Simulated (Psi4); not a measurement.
# TPSS/cc-pVDZ run of C2H6Se (SMILES C[Se]C)

Aim: the vertical singlet–triplet gap of C2H6Se at TPSS/cc-pVDZ, from 2 runs. 

The calculation is run with Psi4 1.11.

3 further runs of the same task are left out: 3 set aside as unsound or not needed.

**1. The structure to begin with**

The species is C2H6Se (9 atoms), meant as a singlet with charge 0. SMILES: `C[Se]C`. Geometry: relaxed at PBE0-D4/def2-TZVP.

Bond lengths: C1–Se2 1.940 Å, Se2–C3 1.940 Å, C1–H4 1.090 Å, C1–H5 1.089 Å, C1–H6 1.090 Å, C3–H7 1.090 Å, C3–H8 1.090 Å, C3–H9 1.089 Å. Some angles: C1–Se2–C3 96.9°, Se2–C1–H4 110.4°, Se2–C1–H5 107.0°, Se2–C1–H6 110.4°, Se2–C3–H7 110.4°, Se2–C3–H8 110.4°, Se2–C3–H9 107.0°, H4–C1–H5 109.3°, H4–C1–H6 110.4°, H5–C1–H6 109.3°.

**2. Energy and forces at TPSS/cc-pVDZ**

The input, calc.inp:

```
memory 1.6 GB

molecule m {
  C     -1.12325321     1.26309294    -2.15050833
  Se     2.14880758     1.07657697    -0.50682455
  C      1.18240164    -1.27140774     2.13803614
  H     -1.68676954    -0.59299606    -2.84063631
  H     -0.92483197     2.54980746    -3.74543718
  H     -2.53790219     2.00443250    -0.85113265
  H     -0.29895467    -0.45769167     3.31420168
  H      0.55104414    -3.05285255     1.32110753
  H      2.85632104    -1.60664515     3.28869037
  units bohr
  symmetry c1
}

set basis cc-pVDZ
set reference rks
set puream true
set e_convergence 1e-09
set d_convergence 1e-08
set scf_type pk
set dft_radial_points 99
set dft_spherical_points 590

e_tot, wfn = gradient('tpss', return_wfn=True)
oeprop(wfn, 'MULLIKEN_CHARGES', 'QUADRUPOLE', 'LOWDIN_CHARGES', title='TPSS')
print_variables()
```

Run with:

```console
psi4 calc.inp calc.out -n 1
```

calc.out:

```text
[...]
  Running in c1 symmetry.
[...]
  Nuclear repulsion =  187.068899508428473
[...]
  Multiplicity = 1
[...]
  Nalpha       = 26
  Nbeta        = 26
[...]
    Number of basis functions: 85
[...]
   @RKS iter   1: -2480.76196585048910   -2.23045e+00   1.28845e-02 DIIS/ADIIS
[...]
   @RKS iter  12: -2481.29365364838941   -1.36424e-12   1.01129e-09 DIIS
[...]
    Orbital Energies [Eh]
    ---------------------
    Doubly Occupied:
       1A   -452.803197     2A    -57.549626     3A    -51.621989
       4A    -51.620846     5A    -51.617820     6A    -10.019124
       7A    -10.019112     8A     -7.603860     9A     -5.565734
      10A     -5.561387    11A     -5.550185    12A     -1.967398
      13A     -1.967338    14A     -1.958468    15A     -1.955171
      16A     -1.953238    17A     -0.714186    18A     -0.647972
      19A     -0.544065    20A     -0.392954    21A     -0.390870
      22A     -0.377749    23A     -0.368681    24A     -0.313534
      25A     -0.272122    26A     -0.176094
[...]
  @RKS Final Energy: -2481.29365364838941
   => Energetics <=
    Nuclear Repulsion Energy =            187.0688995084284727
    One-Electron Energy =               -3821.7066221072614098
    Two-Electron Energy =                1253.5183780407555787
    DFT Exchange-Correlation Energy =    -100.1743090903118656
    Empirical Dispersion Energy =           0.0000000000000000
    VV10 Nonlocal Energy =                  0.0000000000000000
    Total Energy =                      -2481.2936536483894088
[...]
  -Total Gradient:
     Atom            X                  Y                   Z
    ------   -----------------  -----------------  -----------------
       1        0.000975376492     0.000029179280     0.000310119571
       2       -0.011230869239    -0.005712786067     0.002671044679
       3        0.000543623817     0.000645302573    -0.000692232931
       4        0.002582844839     0.008020065974     0.003045069662
       5       -0.001168315348    -0.005353245841     0.006491581613
       6        0.006254397662    -0.003185048910    -0.005528362344
       7        0.006396318733    -0.003371198708    -0.005146471778
       8        0.002757764846     0.007756012825     0.003397557207
       9       -0.007122631461     0.001165864539    -0.004545598629
[...]
 Multipole Moments:
 ------------------------------------------------------------------------------------
     Multipole            Electronic (a.u.)      Nuclear  (a.u.)        Total (a.u.)
 ------------------------------------------------------------------------------------
 L = 1.  Multiply by 2.5417464519 to convert [e a0] to [Debye]
 Dipole X            :          8.7027338           -9.1958006           -0.4930668
 Dipole Y            :          4.4379310           -4.6893379           -0.2514068
 Dipole Z            :         -2.0557908            2.1722450            0.1164541
 Magnitude           :                                                    0.5655810
 L = 2.  Multiply by 1.3450342976 to convert [e a0^2] to [Debye ang]
 Quadrupole XX       :       -118.7202186           95.3043378          -23.4158807
 Quadrupole XY       :         -0.9056082            0.7857324           -0.1198758
[...]
  Mulliken Charges: (a.u.)
   Center  Symbol    Alpha    Beta     Spin     Total
       1     C     3.08476  3.08476  0.00000 -0.16952
       2    SE    17.02047 17.02047  0.00000 -0.04094
       3     C     3.08478  3.08478  0.00000 -0.16955
       4     H     0.46855  0.46855  0.00000  0.06289
       5     H     0.46791  0.46791  0.00000  0.06419
       6     H     0.46854  0.46854  0.00000  0.06292
       7     H     0.46854  0.46854  0.00000  0.06292
       8     H     0.46855  0.46855  0.00000  0.06290
       9     H     0.46791  0.46791  0.00000  0.06419
   Total alpha = 26.00000, Total beta = 26.00000, Total charge =  0.00000
[...]
```

Run time: 66 s. Hardware: 1 thread of Intel Xeon 6975P-C (Granite Rapids), shared host; peak memory 1.2 GiB.

**3. The triplet, same level**

The input, input.in:

```
memory 1600 mb

molecule {
  0 3
  C
  Se 1 1.940203
  C 2 1.940159 1 96.93506
  H 1 1.0895 2 110.40612 3 -61.09035
  H 1 1.089489 4 109.27658 2 117.47607
  H 1 1.089539 5 109.27374 4 -120.86059
  H 3 1.089632 2 110.40218 1 -61.20521
  H 3 1.089582 7 110.36135 2 -122.33438
  H 3 1.089436 8 109.27993 7 120.18387
  symmetry c1
  no_reorient
  no_com
}

set globals {
  basis                cc-pVDZ
  reference            uks
  puream               true
  e_convergence        1e-09
  d_convergence        1e-08
  scf_type             pk
  dft_radial_points    99
  dft_spherical_points 590
  maxiter              200
}

e_tot = gradient("tpss")
print_variables()
```

Run with:

```console
psi4 -i input.in -o input.out -n 1
```

input.out, cut to the lines that bear on the results:

```text
[...]
  Running in c1 symmetry.
[...]
  Nuclear repulsion =  187.068877826558463
[...]
  Multiplicity = 3
[...]
  Nalpha       = 27
  Nbeta        = 25
[...]
    Number of basis functions: 85
[...]
   @UKS iter   1: -2480.55068954348417   -2.01917e+00   1.33200e-02 ADIIS/DIIS
[...]
   @UKS iter  13: -2481.12600483879987   -3.63798e-12   6.62587e-09 DIIS
[...]
   @S^2 Observed:                2.002421822E+00
[...]
  @UKS Final Energy: -2481.12600483879987
   => Energetics <=
    Nuclear Repulsion Energy =            187.0688778265584631
    One-Electron Energy =               -3820.2328528274038035
    Two-Electron Energy =                1252.2164242647704668
    DFT Exchange-Correlation Energy =    -100.1784541027249986
    Empirical Dispersion Energy =           0.0000000000000000
    VV10 Nonlocal Energy =                  0.0000000000000000
    Total Energy =                      -2481.1260048387998722
[...]
 Multipole Moments:
 ------------------------------------------------------------------------------------
     Multipole            Electronic (a.u.)      Nuclear  (a.u.)        Total (a.u.)
 ------------------------------------------------------------------------------------
 L = 1.  Multiply by 2.5417464519 to convert [e a0] to [Debye]
 Dipole X            :          0.0000525           -0.0002021           -0.0001496
 Dipole Y            :          7.5833424           -7.8963080           -0.3129656
 Dipole Z            :          6.7171285           -6.9942570           -0.2771286
 Magnitude           :                                                    0.4180284
[...]
  -Total Gradient:
     Atom            X                  Y                   Z
    ------   -----------------  -----------------  -----------------
       1       -0.000006436542     0.014838888561     0.035911312994
       2        0.000011131393    -0.077626928507    -0.068771843936
       3        0.000010335463     0.037473632305     0.010483114494
       4       -0.009485821685     0.008899209603     0.008555081715
       5       -0.000003012489    -0.007618408894    -0.002989597627
       6        0.009489084582     0.008860577244     0.008524409684
       7        0.009441438987     0.009507131974     0.007746056639
       8       -0.009449581425     0.009540085393     0.007770689389
       9       -0.000007136221    -0.003882607157    -0.007236690572
[...]
```

It took 86 s on 1 thread of Intel Xeon 6975P-C (Granite Rapids), shared host; peak memory 1.2 GiB.

**4. What came out**

At TPSS/cc-pVDZ:

```
                                        quantity           value
                           singlet: total energy  -2481.29365 Eh
                          singlet: dipole moment          1.44 D
                            singlet: HOMO energy        -4.79 eV
                            singlet: LUMO energy         0.07 eV
                          singlet: HOMO–LUMO gap         4.86 eV
               singlet: largest force on an atom      0.662 eV/Å
                           triplet: total energy  -2481.12600 Eh
                          triplet: dipole moment          1.06 D
     triplet: HOMO energy (highest over α and β)        -0.69 eV
                                   triplet: ⟨S²⟩           2.002
               triplet: largest force on an atom      5.333 eV/Å
vertical energy of the triplet above the singlet        4.562 eV
```

**Reading.** At this shape the triplet lies 4.56 eV (440 kJ/mol) above the singlet. The largest force (singlet) is 0.66 eV/Å: the shape isn't a stationary point for this species at this level. Mulliken charges (singlet) run from -0.17 on C3 to +0.06 on H5; they depend strongly on the basis.
